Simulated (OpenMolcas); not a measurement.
# A workflow on GeO (SMILES [O]=[Ge])

We compute the energy (singlet GeO, HF/ANO-RCC-MB), then a single-point energy (singlet GeO, CASSCF(2,2)/ANO-RCC-VDZP), then the energy (singlet GeO, CASPT2(2,2)/ANO-RCC-VDZP), then a single-point energy (singlet GeO, CASPT2(2,2)/ANO-RCC-VDZP) of GeO. 

The calculation is run with OpenMolcas 26.06.

### 1 The structure to begin with

GeO has 2 atoms, charge 0, and is taken as a singlet. SMILES: `[O]=[Ge]`. The shape comes from GFN2-xTB, which is rough for such elements, and wasn't checked as a minimum.

Bond lengths: O1–Ge2 1.576 Å.

### 2 The energy at HF/ANO-RCC-MB (DKH2) (run 1)

Contents of geom.xyz:

```xyz
2

O      0.000000     0.000000     0.000000
Ge     0.000000     0.000000     1.576490
```

Contents of step1.input:

```
&GATEWAY
 Coord=geom.xyz
 Basis=ANO-RCC-MB
 Group=NoSym

&SEWARD

&SCF
 PrOrbitals=1 1
```

The run is started by

```
$ export MOLCAS_MEM=1860
$ pymolcas step1.input > step1.log
```

The log of the run, cut to the lines that bear on the results:

```text
--- Start Module: gateway ---
[...]
--- Stop Module: gateway /rc=_RC_ALL_IS_WELL_ ---
--- Start Module: seward ---
[...]
      Basis functions           23
--- Stop Module: seward /rc=_RC_ALL_IS_WELL_ ---
[...]
--- Start Module: scf ---
[...]
       Convergence after   9 Iterations
[...]
::    Total SCF energy                              -2171.8534224917
[...]
      Total spin, S                                     0.0000000000
[...]
      Total electronic charge=   40.000000
      Total            charge=   -0.000000
[...]
      Dipole Moment (debye):
      Origin of the operator (angstrom)=    0.0000    0.0000    1.2961
                   X=  7.0988E-12               Y= -2.7110E-12               Z=  2.7716E+00           Total=  2.7716E+00
      Quadrupole Moment (debye*angstrom):
[...]
--- Stop Module: scf /rc=_RC_ALL_IS_WELL_ ---
[...]
```

Wall time 2.5 s (1 thread of Arm Neoverse V1, shared host); peak memory 0.38 GiB.

### 3 The energy at CASSCF(2,2)/ANO-RCC-VDZP (DKH2, RICD fitting) (run 2)

geom.xyz is that of step 2.

Contents of step2.inp:

```
&GATEWAY
 Coord
 geom.xyz
 Basis
 ANO-RCC-MB
 Group
 NoSym

&SEWARD

&RASSCF
 FileOrb
 $CurrDir/step1.ScfOrb
 Spin
 1
 Nactel
 2 0 0
 Inactive
 19
 Ras2
 2
 OrbListing
 Nothing
>>> COPY $Project.RunFile RUNFIL1
>>> COPY $Project.RasOrb INPORB

&GATEWAY
 Coord
 geom.xyz
 Basis
 ANO-RCC-VDZP
 Group
 NoSym
 RICD

&SEWARD
>>> COPY $Project.RunFile RUNFIL2

&EXPBAS

&RASSCF
 FileOrb
 $Project.ExpOrb
 Spin
 1
 Nactel
 2 0 0
 Inactive
 19
 Ras2
 2
 OrbListing
 Nothing
 OrbAppear
 Compact
```

The run is started by

```
$ export MOLCAS_MEM=1860
$ pymolcas step2.inp > step2.log
```

The log of the run, cut to the lines that bear on the results:

```text
--- Start Module: gateway ---
[...]
--- Stop Module: gateway /rc=_RC_ALL_IS_WELL_ ---
[...]
      Basis functions           23
[...]
      Number of active orbitals                  2
[...]
      Spin quantum number                      0.0
[...]
      Active orbitals                            2
[...]
      Number of CSFs                             3
[...]
      Number of root(s) required                 1
[...]
      Convergence after 15 iterations
[...]
      printout of CI-coefficients larger than  0.05 for root  1
      energy=   -2171.858653
      conf/sym  11     Coeff  Weight
             1  20   0.99653 0.99308
             3  02  -0.08319 0.00692
      Natural orbitals and occupation numbers for root  1
      sym 1:   1.986159   0.013841
      ************************************************************************************************************************
      *                                                    Final results                                                     *
[...]
::    RASSCF root number  1 Total energy:  -2171.85865258
[...]
      Basis functions           41
[...]
--- Start Module: expbas ---
[...]
--- Stop Module: expbas /rc=_RC_ALL_IS_WELL_ ---
--- Start Module: rasscf ---
[...]
      Convergence after 12 iterations
[...]
      Natural orbitals and occupation numbers for root  1
      sym 1:   1.975985   0.024015
      ************************************************************************************************************************
      *                                                    Final results                                                     *
[...]
::    RASSCF root number  1 Total energy:  -2171.96786163
[...]
      Total electronic charge=   40.000000
      Total            charge=   -0.000000
[...]
      Dipole Moment (debye):
      Origin of the operator (angstrom)=    0.0000    0.0000    1.2961
                   X= -2.7537E-07               Y= -4.7402E-08               Z=  4.3397E+00           Total=  4.3397E+00
      Quadrupole Moment (debye*angstrom):
[...]
--- Stop Module: rasscf /rc=_RC_ALL_IS_WELL_ ---
[...]
```

It took 7.5 s on 1 thread of Arm Neoverse V1, shared host; peak memory 0.38 GiB.

Run 3 isn't shown in full; the table further down has it.

(Continued in part 2 of 2.)
